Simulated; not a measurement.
# Ti3Cd: a trial structure relaxed

Where does Ti3Cd go from the start given, Li3N type (P6/mmm, No. 191)?

Method: DFT PBE, scalar-relativistic, plane waves, PAW.

## Step 1: Starting point

It takes space group P6/mmm (No. 191, hexagonal). The conventional cell has a = 4.311 Å, b = 4.311 Å, c = 4.550 Å, α = 90.00°, β = 90.00°, γ = 120.00°. Ti (site symmetry 6/mmm) has 2 Cd at 2.28 Å as nearest neighbours. Ti (site symmetry -6m2) has 3 Cd at 2.49 Å and 3 Ti at 2.49 Å as nearest neighbours. Cd (site symmetry 6/mmm) is surrounded by 8 Ti at 2.28 to 2.49 Å.

As a file:

```cif
data_structure
_symmetry_space_group_name_H-M 'P 1'
_symmetry_Int_Tables_number 1
_cell_length_a 4.3114
_cell_length_b 4.3114
_cell_length_c 4.5502
_cell_angle_alpha 90.000
_cell_angle_beta 90.000
_cell_angle_gamma 120.000
_cell_volume 73.25
loop_
_atom_site_label
_atom_site_type_symbol
_atom_site_fract_x
_atom_site_fract_y
_atom_site_fract_z
_atom_site_occupancy
Ti1 Ti 0.00000 0.00000 0.50000 1
Ti2 Ti 0.33333 0.66667 0.00000 1
Ti3 Ti 0.66667 0.33333 0.00000 1
Cd1 Cd 0.00000 0.00000 0.00000 1
```

## Step 2: Quick check of gap, pressure and forces

input.yaml reads:

```yaml
crystal:
  lattice:
    - [4.3114013868, 0.0, 0.0]
    - [-2.1557006934, 3.733783127, 0.0]
    - [0.0, 0.0, 4.5502367651]
  atoms:
    - { symbol: Ti, position: [0.0, 0.0, 0.5] }
    - { symbol: Ti, position: [0.3333333333, 0.6666666667, 0.0] }
    - { symbol: Ti, position: [0.6666666667, 0.3333333333, 0.0] }
    - { symbol: Cd, position: [0.0, 0.0, 0.0] }
basis:
  ecutwfc: 420
kpoints:
  mp_grid: { grid: [6, 6, 4] }
hamiltonian:
  xc: pbe
scf:
  occupations: { method: gaussian, width: 0.1 }
  lower_state_search: "off"
output:
  forces: true
  stress: true
  eigenvalues: true
```

Run with:

```sh
$ dft run input.yaml --threads 1 --pin off --max-ram 2560MiB --backend cpu --events-out ev --progress --plain --runs-dir out
```

Standard output, shortened:

```text
Warning: RAYON_NUM_THREADS=1 ignored (pool sized by the plan → 1); use --threads N
[...]
Pseudopotentials: kind: paw
Pseudopotential: Ti, paw, valence charge 12, recommended cutoff 420 eV (normal), Ti.paw
Pseudopotential: Cd, paw, valence charge 20, recommended cutoff 420 eV (normal), Cd.paw
Functional definition: PBE
[...]
Crystal: 4 atoms, lattice volume = 73.249 Å³
Basis set: ecut = 420 eV, 1449 PW (Γ), exchange–correlation on 60×60×64 points (8 copies of the dense FFT grid, shifted against one another)
Bands: 34, of which v1, the nominal top of the filled ones, is band 28 counted from 1 (27 counted from 0)
Symmetry: 24 space group operations
Space group: P6/mmm (ITA 191), of the structure as read, at distance tolerance 4.2e-5 Å
k-points: 21 of 144
[...]
SCF iter   1: F=—  HF=-15746.115672 eV  |F-HF|=—  |Δ(HF+E_count)|=         —  Δρ=3.14e-2  dr2=1.53e0  ethr=1.77e-3  ⟨swp⟩=4.1  Hψ=2360  notcnv=0
[...]
SCF iter   8: F=-15746.023083 eV  HF=-15746.023083 eV  |F-HF|=1.18e-8  |Δ(HF+E_count)|=   9.54e-8  Δρ=6.19e-6  dr2=3.15e-8  ethr=1.79e-10  ⟨swp⟩=4.1  Hψ=2534  notcnv=0
[...]
SCF converged after 8 iterations
Free energy (F): -15746.023083 eV
[...]
E sigma→0 (E₀):  -15746.007088 eV
Entropy (-TS):   -0.031990 eV (-7.998 meV/atom)
Fermi energy:    13.587283 eV
[...]
--- Forces (eV/Å), atoms counted from 1 ---
  atom   1  Ti    -0.00000000     0.00000000     0.00000000
  atom   2  Ti     0.00000000     0.00000000     0.00000000
  atom   3  Ti     0.00000000    -0.00000000     0.00000000
  atom   4  Cd    -0.00000000    -0.00000000     0.00000000
[...]
--- Stress (GPa, compression-positive) ---
       35.353125       0.000000       0.000000
        0.000000      35.353125       0.000000
        0.000000       0.000000      36.998310
  P = ⅓ Tr σ = 35.9015 GPa (359.015 kbar)
--- Band table (eV; the first three rows and the last of 21) ---
[...]
```

Run time: 3.2 s. Hardware: 1 thread of Arm Neoverse V1, shared host; peak memory 0.35 GiB.

From the probe: pressure 35.9 GPa, largest force 0.00 eV/Å, gap on this mesh none (metal). With stress or forces this large, a rough relaxation on a coarse mesh goes ahead of the careful one.

## Step 3: A loose first relaxation

Changes to input.yaml since step 2:

```diff
@@ -23 +23,6 @@
   eigenvalues: true
+relax:
+  adjacent_minimum: "off"
+  f_tol: 0.04
+  max_steps: 70
+  cell: { stress_tol: 0.4 }
```

Run with:

```sh
$ dft run input.yaml --threads 1 --pin off --max-ram 2560MiB --backend cpu --events-out ev --progress --plain --runs-dir out
```

Standard output:

```text
Warning: RAYON_NUM_THREADS=1 ignored (pool sized by the plan → 1); use --threads N
Engine: dft, aarch64-unknown-linux-gnu
[... 4 set-up lines as earlier in the session ...]
  parameter kappa = 0.804
  parameter beta = 0.06672455060314922
  exchange = pbe_x(kappa = kappa, mu = beta*pi^2/3)
  correlation = pbe_c(beta = beta)
Crystal: 4 atoms, lattice volume = 73.249 Å³
Basis set: ecut = 420 eV, 1449 PW (Γ), exchange–correlation on 60×60×64 points (8 copies of the dense FFT grid, shifted against one another)
Bands: 34, of which v1, the nominal top of the filled ones, is band 28 counted from 1 (27 counted from 0)
[... 2 set-up lines as earlier in the session ...]
k-points: 21 of 144
Non-local potential: Ti, projectors of the file, l = 0: 3, l = 1: 2, l = 2: 3, l = 3: 1
Non-local potential: Cd, projectors of the file, l = 0: 3, l = 1: 2, l = 2: 2, l = 3: 1
PAW form: soft (Blöchl's): semilocal exchange-correlation on the pseudo side does not see the compensation charge
PAW one-centre angular grid: Ti, 590 points (default); XC on 64 Gauss nodes
PAW one-centre angular grid: Cd, 590 points (default); XC on 64 Gauss nodes
Initial density: superposition of atomic densities (neutral atoms: chi_scale 0, normalization atom), corrected by the library's trained network
Initial wavefunctions: pseudopotential atomic-orbital guess
Functional: x = pbe(κ = 0.804, μ = 0.2195149727645171), c = pbe(β = 0.06672455060314922)
SCF iter   1: F=—  HF=-15746.115668 eV  |F-HF|=—  |Δ(HF+E_count)|=         —  Δρ=3.14e-2  dr2=1.53e0  ethr=1.77e-3  ⟨swp⟩=4.1  Hψ=2360  notcnv=0
preconditioner: auto → Kerker (q_TF=auto, 2.609 Å⁻¹)  [metal: Δε(μ)=0.042 eV  Ē_g=6.392 eV  σ=0.100 eV  W_gap=0.23  n_scr=20 (ndim 8)  ℏωp=21.3 eV  f_vac=0.000  D(μ)=6.90/eV (n_scr^D=82)]
SCF iter   2: F=—  HF=-15746.050181 eV  |F-HF|=—  |Δ(HF+E_count)|=   6.55e-2  Δρ=1.64e-2  dr2=3.88e-1  ethr=1.77e-3  ⟨swp⟩=2.0  Hψ=941  notcnv=0  defer=2
SCF iter   3: F=—  HF=-15746.024584 eV  |F-HF|=—  |Δ(HF+E_count)|=   2.56e-2  Δρ=2.27e-3  dr2=6.96e-3  ethr=6.92e-4  ⟨swp⟩=2.0  Hψ=873  notcnv=0  defer=2
SCF iter   4: F=—  HF=-15746.023418 eV  |F-HF|=—  |Δ(HF+E_count)|=   1.17e-3  Δρ=8.51e-4  dr2=1.57e-3  ethr=1.24e-5  ⟨swp⟩=2.0  Hψ=831  notcnv=0  defer=2
SCF iter   5: F=—  HF=-15746.023094 eV  |F-HF|=—  |Δ(HF+E_count)|=   3.25e-4  Δρ=3.27e-4  dr2=1.03e-4  ethr=2.80e-6  ⟨swp⟩=2.0  Hψ=846  notcnv=0  defer=2
SCF iter   6: F=—  HF=-15746.023077 eV  |F-HF|=—  |Δ(HF+E_count)|=   1.69e-5  Δρ=1.01e-4  dr2=6.03e-6  ethr=1.85e-7  ⟨swp⟩=2.0  Hψ=1072  notcnv=0  defer=2
SCF iter   7: F=—  HF=-15746.023083 eV  |F-HF|=—  |Δ(HF+E_count)|=   6.22e-6  Δρ=4.38e-5  dr2=1.85e-6  ethr=1.08e-8  ⟨swp⟩=2.0  Hψ=1287  notcnv=0  defer=3
SCF iter   8: F=-15746.023083 eV  HF=-15746.023083 eV  |F-HF|=1.15e-8  |Δ(HF+E_count)|=   9.61e-8  Δρ=6.17e-6  dr2=3.13e-8  ethr=1.79e-10  ⟨swp⟩=4.1  Hψ=2542  notcnv=0
SCF 1 converged in 8 iterations: F = -15746.023083 eV  dr2 = 3.13e-8
relax step   1: F+E_penalty+E_count = -15746.02308285 eV  Δ(F+E_penalty+E_count) = +0.000e0 eV  max|allowed force component| = 3.446e-16 eV/Å  Δτ_max = 0.0000 Å  P = +35.902 GPa  Ω = 73.249 Å³  (8 SCF iters, dr2 threshold 1.00e-7 eV, accepted)
Crystal: 4 atoms, lattice volume = 83.657 Å³
Basis set: ecut = 420 eV, 1629 PW (Γ), exchange–correlation on 60×60×64 points (8 copies of the dense FFT grid, shifted against one another)
Initial density: handed on by an earlier stage of this run
Initial wavefunctions: those handed on with the density
SCF iter   1: F=—  HF=-15747.782974 eV  |F-HF|=—  |Δ(HF+E_count)|=         —  Δρ=3.78e-2  dr2=3.00e0  ethr=3.10e-3  ⟨swp⟩=8.3  Hψ=2987  notcnv=0
preconditioner: auto → Kerker (q_TF=auto, 2.552 Å⁻¹)  [metal: Δε(μ)=0.003 eV  Ē_g=6.075 eV  σ=0.100 eV  W_gap=0.02  n_scr=20 (ndim 8)  ℏωp=19.9 eV  f_vac=0.000  D(μ)=8.90/eV (n_scr^D=120)]
SCF iter   2: F=—  HF=-15747.660990 eV  |F-HF|=—  |Δ(HF+E_count)|=   1.22e-1  Δρ=1.70e-2  dr2=6.09e-1  ethr=3.10e-3  ⟨swp⟩=1.3  Hψ=892  notcnv=0  defer=1
SCF iter   3: F=—  HF=-15747.630662 eV  |F-HF|=—  |Δ(HF+E_count)|=   3.03e-2  Δρ=2.32e-3  dr2=7.36e-3  ethr=1.09e-3  ⟨swp⟩=1.8  Hψ=745  notcnv=0  defer=5
SCF iter   4: F=—  HF=-15747.631069 eV  |F-HF|=—  |Δ(HF+E_count)|=   4.07e-4  Δρ=7.75e-4  dr2=3.83e-4  ethr=1.32e-5  ⟨swp⟩=2.0  Hψ=923  notcnv=0  defer=5
SCF iter   5: F=—  HF=-15747.631266 eV  |F-HF|=—  |Δ(HF+E_count)|=   1.97e-4  Δρ=2.46e-4  dr2=4.30e-5  ethr=6.84e-7  ⟨swp⟩=2.0  Hψ=1259  notcnv=0  defer=5
SCF iter   6: F=—  HF=-15747.631260 eV  |F-HF|=—  |Δ(HF+E_count)|=   5.67e-6  Δρ=7.28e-5  dr2=7.04e-6  ethr=7.67e-8  ⟨swp⟩=2.2  Hψ=1075  notcnv=0  defer=5
SCF iter   7: F=—  HF=-15747.631260 eV  |F-HF|=—  |Δ(HF+E_count)|=   3.20e-7  Δρ=2.05e-5  dr2=7.52e-7  ethr=1.26e-8  ⟨swp⟩=1.5  Hψ=729  notcnv=0  defer=5
SCF iter   8: F=-15747.631260 eV  HF=-15747.631260 eV  |F-HF|=1.28e-7  |Δ(HF+E_count)|=   2.66e-8  Δρ=1.13e-5  dr2=1.74e-7  ethr=7.14e-10  ⟨swp⟩=6.2  Hψ=2599  notcnv=0
SCF 2 converged in 8 iterations: F = -15747.631260 eV  dr2 = 1.74e-7
relax step   2: F+E_penalty+E_count = -15747.63126009 eV  Δ(F+E_penalty+E_count) = -1.608e0 eV  max|allowed force component| = 2.174e-16 eV/Å  Δτ_max = 0.0000 Å  P = +15.548 GPa  Ω = 83.657 Å³  energy of the carried Pulay correction = -2.609e-3 eV  (8 SCF iters, dr2 threshold 4.00e-7 eV, accepted)
Crystal: 4 atoms, lattice volume = 93.803 Å³
Basis set: ecut = 420 eV, 1883 PW (Γ), exchange–correlation on 60×60×64 points (8 copies of the dense FFT grid, shifted against one another)
SCF iter   1: F=—  HF=-15748.328523 eV  |F-HF|=—  |Δ(HF+E_count)|=         —  Δρ=3.55e-2  dr2=3.03e0  ethr=3.10e-3  ⟨swp⟩=7.4  Hψ=2721  notcnv=0
preconditioner: auto → Kerker (q_TF=auto, 2.504 Å⁻¹)  [metal: Δε(μ)=0.009 eV  Ē_g=5.635 eV  σ=0.100 eV  W_gap=0.05  n_scr=20 (ndim 8)  ℏωp=18.8 eV  f_vac=0.000  D(μ)=10.75/eV (n_scr^D=144)]
SCF iter   2: F=—  HF=-15748.234437 eV  |F-HF|=—  |Δ(HF+E_count)|=   9.41e-2  Δρ=1.54e-2  dr2=5.63e-1  ethr=3.10e-3  ⟨swp⟩=1.0  Hψ=883  notcnv=0
SCF iter   3: F=—  HF=-15748.212313 eV  |F-HF|=—  |Δ(HF+E_count)|=   2.21e-2  Δρ=2.15e-3  dr2=6.90e-3  ethr=1.01e-3  ⟨swp⟩=1.4  Hψ=726  notcnv=0
SCF iter   4: F=—  HF=-15748.212629 eV  |F-HF|=—  |Δ(HF+E_count)|=   3.16e-4  Δρ=5.93e-4  dr2=3.18e-4  ethr=1.23e-5  ⟨swp⟩=1.9  Hψ=781  notcnv=0
SCF iter   5: F=—  HF=-15748.212896 eV  |F-HF|=—  |Δ(HF+E_count)|=   2.68e-4  Δρ=2.05e-4  dr2=3.73e-5  ethr=5.67e-7  ⟨swp⟩=2.4  Hψ=1134  notcnv=0  defer=3
SCF iter   6: F=—  HF=-15748.212892 eV  |F-HF|=—  |Δ(HF+E_count)|=   4.63e-6  Δρ=6.67e-5  dr2=6.23e-6  ethr=6.66e-8  ⟨swp⟩=2.0  Hψ=1150  notcnv=0  defer=3
SCF iter   7: F=—  HF=-15748.212892 eV  |F-HF|=—  |Δ(HF+E_count)|=   2.61e-7  Δρ=1.62e-5  dr2=5.65e-7  ethr=1.11e-8  ⟨swp⟩=2.0  Hψ=859  notcnv=0  defer=3
SCF iter   8: F=-15748.212892 eV  HF=-15748.212892 eV  |F-HF|=7.12e-8  |Δ(HF+E_count)|=   1.91e-8  Δρ=8.18e-6  dr2=1.09e-7  ethr=7.14e-10  ⟨swp⟩=5.6  Hψ=2534  notcnv=0
SCF 3 converged in 8 iterations: F = -15748.212892 eV  dr2 = 1.09e-7
relax step   3: F+E_penalty+E_count = -15748.21289203 eV  Δ(F+E_penalty+E_count) = -5.816e-1 eV  max|allowed force component| = 2.776e-17 eV/Å  Δτ_max = 0.0000 Å  P = +3.785 GPa  Ω = 93.803 Å³  energy of the carried Pulay correction = -4.842e-3 eV  (8 SCF iters, dr2 threshold 4.00e-7 eV, accepted)
[... 12 lines left out ...]
relax step   4: F+E_penalty+E_count = -15748.26206201 eV  Δ(F+E_penalty+E_count) = -4.917e-2 eV  max|allowed force component| = 2.139e-17 eV/Å  Δτ_max = 0.0000 Å  P = -0.754 GPa  Ω = 99.298 Å³  energy of the carried Pulay correction = -5.942e-3 eV  (7 SCF iters, dr2 threshold 4.00e-7 eV, accepted)
[... 11 lines left out ...]
relax step   5: F+E_penalty+E_count = -15748.26459169 eV  Δ(F+E_penalty+E_count) = -2.530e-3 eV  max|allowed force component| = 2.096e-17 eV/Å  Δτ_max = 0.0000 Å  P = +0.014 GPa  Ω = 98.296 Å³  energy of the carried Pulay correction = -5.746e-3 eV  (6 SCF iters, dr2 threshold 4.00e-7 eV, accepted)
[... 12 lines left out ...]
relax step   6: F+E_penalty+E_count = -15748.30234221 eV  Δ(F+E_penalty+E_count) = -3.775e-2 eV  max|allowed force component| = 1.503e-17 eV/Å  Δτ_max = 0.0000 Å  P = +0.903 GPa  Ω = 98.296 Å³  stress off target by 9.79e-1 GPa  SCF on the basis re-selected at this cell (its energy is not comparable with the rows above)  (7 SCF iters)
[... 12 lines left out ...]
relax step   7: F+E_penalty+E_count = -15748.30603086 eV  Δ(F+E_penalty+E_count) = -3.689e-3 eV  max|allowed force component| = 6.187e-17 eV/Å  Δτ_max = 0.0000 Å  P = +0.164 GPa  Ω = 99.455 Å³  energy of the carried Pulay correction = -1.830e-4 eV  (6 SCF iters, dr2 threshold 4.00e-7 eV, accepted)
iter 1 solved again at ethr=1.78e-7 eV; its pass at ethr=3.10e-3 eV (dr2=9.95e-5 eV) is discarded
SCF iter   1: F=—  HF=-15748.306097 eV  |F-HF|=—  |Δ(HF+E_count)|=         —  Δρ=1.19e-4  dr2=3.67e-7  ethr=1.78e-7  ⟨swp⟩=3.0  Hψ=4283  notcnv=0
preconditioner: auto → Kerker (q_TF=auto, 2.479 Å⁻¹)  [metal: Δε(μ)=0.009 eV  Ē_g=5.281 eV  σ=0.100 eV  W_gap=0.05  n_scr=22 (ndim 8)  ℏωp=18.2 eV  f_vac=0.000  D(μ)=12.10/eV (n_scr^D=162)]
SCF iter   2: F=—  HF=-15748.306156 eV  |F-HF|=—  |Δ(HF+E_count)|=   5.92e-5  Δρ=6.03e-5  dr2=9.68e-8  ethr=6.56e-10  ⟨swp⟩=2.0  Hψ=958  notcnv=0
SCF iter   3: F=—  HF=-15748.306185 eV  |F-HF|=—  |Δ(HF+E_count)|=   2.88e-5  Δρ=5.25e-6  dr2=5.36e-9  ethr=1.73e-10  ⟨swp⟩=1.8  Hψ=769  notcnv=0
iter 4 did not close the SCF: its close was put off for the readings that it lacked (scf_convergence_deferred on its scf_iter line)
SCF iter   4: F=-15748.306185 eV  HF=-15748.306185 eV  |F-HF|=1.00e-9  |Δ(HF+E_count)|=   1.84e-7  Δρ=9.04e-7  dr2=1.58e-9  ethr=9.57e-12  ⟨swp⟩=2.2  Hψ=1007  notcnv=0
iter 5 did not close the SCF: its close was put off for the readings that it lacked (scf_convergence_deferred on its scf_iter line)
SCF iter   5: F=-15748.306185 eV  HF=-15748.306185 eV  |F-HF|=6.37e-11  |Δ(HF+E_count)|=   1.45e-9  Δρ=3.01e-7  dr2=1.76e-10  ethr=2.82e-12  ⟨swp⟩=2.0  Hψ=851  notcnv=0
SCF iter   6: F=-15748.306185 eV  HF=-15748.306185 eV  |F-HF|=3.64e-12  |Δ(HF+E_count)|=  5.46e-12  Δρ=1.23e-7  dr2=2.81e-11  ethr=1.00e-12  ⟨swp⟩=2.1  Hψ=2024  notcnv=0
SCF 8 converged in 6 iterations: F = -15748.306185 eV  dr2 = 2.81e-11
relax step   8: F+E_penalty+E_count = -15748.30618541 eV  Δ(F+E_penalty+E_count) = -1.546e-4 eV  max|allowed force component| = 6.072e-17 eV/Å  Δτ_max = 0.0000 Å  P = +0.158 GPa  Ω = 99.455 Å³  stress off target by 1.94e-1 GPa  SCF on the basis re-selected at this cell (its energy is not comparable with the rows above)  (6 SCF iters)
basis re-selected at this cell: Δ(F+E_penalty+E_count) = -1.546e-4 eV, ΔP = -0.005 GPa vs the last step (what re-selecting the basis moved, of the pressure what is left beyond the Pulay correction that the steps carried, after the strain that the cell walked since its last selection, with what the two solves' SCF thresholds leave and, on support functions, any second-order correction that the steps lacked; it is no measure of the basis error at this ecutwfc). This SCF's stress stands 1.94e-1 GPa from its target on what of the cell is left free (relax.cell.stress_tol is 4.00e-1 GPa) and its largest allowed force component is 6.07e-17 eV/Å (relax.f_tol is 4.00e-2 eV/Å): within both
SCF converged after 6 iterations
Free energy (F): -15748.306185 eV
Harris-Foulkes:  -15748.306185 eV  (|F-HF|=3.64e-12)
Internal energy: -15748.245709 eV  (E = F + TS)
E sigma→0 (E₀):  -15748.275947 eV
Entropy (-TS):   -0.060476 eV (-15.119 meV/atom)
Fermi energy:    9.168786 eV
--- Per-component energies (eV) ---
  E_band       = -1131.345962
  E_kinetic    = 1315.023662
  E_local      = -7802.459725  (includes V_loc(G=0)·N_el)
  E_nonlocal   = 59.283162
  E_hartree    = 3463.212720
  E_xc         = -465.757047
  E_vxc        = -583.010352  (∫ρ·V_xc dr)
  E_paw        = -7222.637480  (= ΣΔE_a)
  E_vpaw       = -1046.608717  (= ΣTr[D̂ρ^β])
  E_aug_tail   = 0.000381  (compensation charges beyond the density's cutoff)
  E_ewald      = -5094.911382
  E_smearing   = -0.060476  (= −TS)
  E_closure    = 0.000000  (closes the sum)
  Σ components = -15748.306185   (vs F -15748.306185, Δ=0.00e0)
--- Forces (eV/Å), atoms counted from 1 ---
  atom   1  Ti     0.00000000     0.00000000     0.00000000
  atom   2  Ti     0.00000000     0.00000000     0.00000000
  atom   3  Ti     0.00000000    -0.00000000    -0.00000000
  atom   4  Cd    -0.00000000     0.00000000     0.00000000
  max |Σ_I F_I| component: 6.94e-18 eV/Å
--- Stress (GPa, compression-positive) ---
        0.140343       0.000000       0.000000
        0.000000       0.140343      -0.000000
        0.000000      -0.000000       0.194058
  P = ⅓ Tr σ = 0.1582 GPa (1.582 kbar)
--- Band table (eV; the first three rows and the last of 21) ---
  k-point 0: bands = ["-93.7205", "-54.7947", "-54.7354", "-54.7354", "-48.4973", "-47.7982", "-47.6792", "-24.7789", "-24.7789", "-24.6433", "-24.2001", "-24.2001", "-24.1083", "-24.0098", "-23.8064", "-23.8064", "-0.0975", "0.3216", "0.3216", "0.3395", "0.3395", "2.7317", "7.7394", "8.1316", "8.1316", "9.2913", "9.3017", "9.3017", "9.4060", "9.4060", "9.7114", "9.7114", "9.9383", "9.9383"]
  k-point 1: bands = ["-93.7205", "-54.7951", "-54.7354", "-54.7354", "-48.4962", "-47.7982", "-47.6792", "-24.7790", "-24.7790", "-24.6500", "-24.2001", "-24.2001", "-24.1090", "-24.0100", "-23.8064", "-23.8064", "0.0093", "0.3409", "0.3409", "0.3464", "0.3464", "3.0323", "7.1751", "7.9151", "7.9151", "8.8753", "8.9424", "8.9424", "9.6022", "9.6022", "9.9896", "9.9896", "10.1461", "10.1461"]
  k-point 2: bands = ["-93.7205", "-54.7955", "-54.7354", "-54.7354", "-48.4951", "-47.7982", "-47.6792", "-24.7791", "-24.7791", "-24.6568", "-24.2001", "-24.2001", "-24.1096", "-24.0101", "-23.8065", "-23.8065", "0.1137", "0.3423", "0.3423", "0.3715", "0.3715", "3.4772", "6.3046", "7.7351", "7.7351", "8.7682", "8.7682", "8.9722", "9.6357", "9.6357", "9.7978", "10.3109", "10.3109", "10.3318"]
  k-point 20: bands = ["-93.7205", "-54.7954", "-54.7356", "-54.7356", "-48.4951", "-47.7385", "-47.7385", "-24.7803", "-24.7803", "-24.6577", "-24.2538", "-24.0597", "-24.0597", "-24.0036", "-24.0036", "-23.7519", "0.2004", "0.2251", "0.2251", "0.3495", "0.3495", "5.0375", "7.0222", "7.2376", "7.2376", "8.8653", "8.8653", "9.1935", "9.4457", "9.5601", "9.5601", "9.8590", "9.8590", "10.5358"]
--- Relaxed structure (6 steps of the walk, 6 accepted, 2 SCFs on fresh bases) ---
  F+E_penalty+E_count = -15748.30618541 eV   max|allowed force component| = 6.072e-17 eV/Å   (the final SCF, on the basis selected at the relaxed cell)
  cell:  # Å, volume = 99.4553 Å³
    - [4.749138541975166, 0.0, 0.0]
    - [-2.374569270987583, 4.112874623442283, 0.0]
    - [0.0, 0.0, 5.091756033282915]
  atoms:
    - { symbol: Ti, position: [1.0212081851205385e-34, 3.223824668757509e-36, 0.5] }
    - { symbol: Ti, position: [0.33333333333333326, 0.6666666666666666, 0.0] }
    - { symbol: Ti, position: [0.6666666666666666, 0.33333333333333326, 0.0] }
    - { symbol: Cd, position: [-5.786504934373029e-37, -1.1283386340651363e-34, 0.0] }
```

Wall time 30 s (1 thread of Arm Neoverse V1, shared host); peak memory 0.39 GiB.

Step by step:

| step | E - E(step 1) (eV/cell) | largest force component (eV/Å) | pressure (GPa) | volume (Å³) |
| --- | --- | --- | --- | --- |
| 1 | 0.0000 | 0.0000 | 35.90 | 73.25 |
| 2 | -1.6082 | 0.0000 | 15.55 | 83.66 |
| 3 | -2.1898 | 0.0000 | 3.78 | 93.80 |
| 4 | -2.2390 | 0.0000 | -0.75 | 99.30 |
| 5 | -2.2415 | 0.0000 | 0.01 | 98.30 |
| 6 | -2.2793 | 0.0000 | 0.90 | 98.30 |
| 7 | -2.2829 | 0.0000 | 0.16 | 99.46 |
| 8 | -2.2831 | 0.0000 | 0.16 | 99.46 |

Step 1 is the start. Steps 6, 8 each repeat the geometry before them on a plane-wave basis chosen anew, so the energy can jump there without any move.

|  | before | after | change |
| --- | --- | --- | --- |
| a (Å) | 4.311 | 4.749 | +10.2 % |
| b (Å) | 4.311 | 4.749 | +10.2 % |
| c (Å) | 4.550 | 5.092 | +11.9 % |
| volume (Å³/atom) | 18.31 | 24.86 | +35.8 % |
| shortest distance (Å) | 2.275 | 2.546 | +11.9 % |
| space group (0.01 Å) | P6/mmm | P6/mmm | same |

Forces and stress were held to the start's 24 operations: a distortion of lower symmetry was not tested.

(Continued in part 2 of 2.)
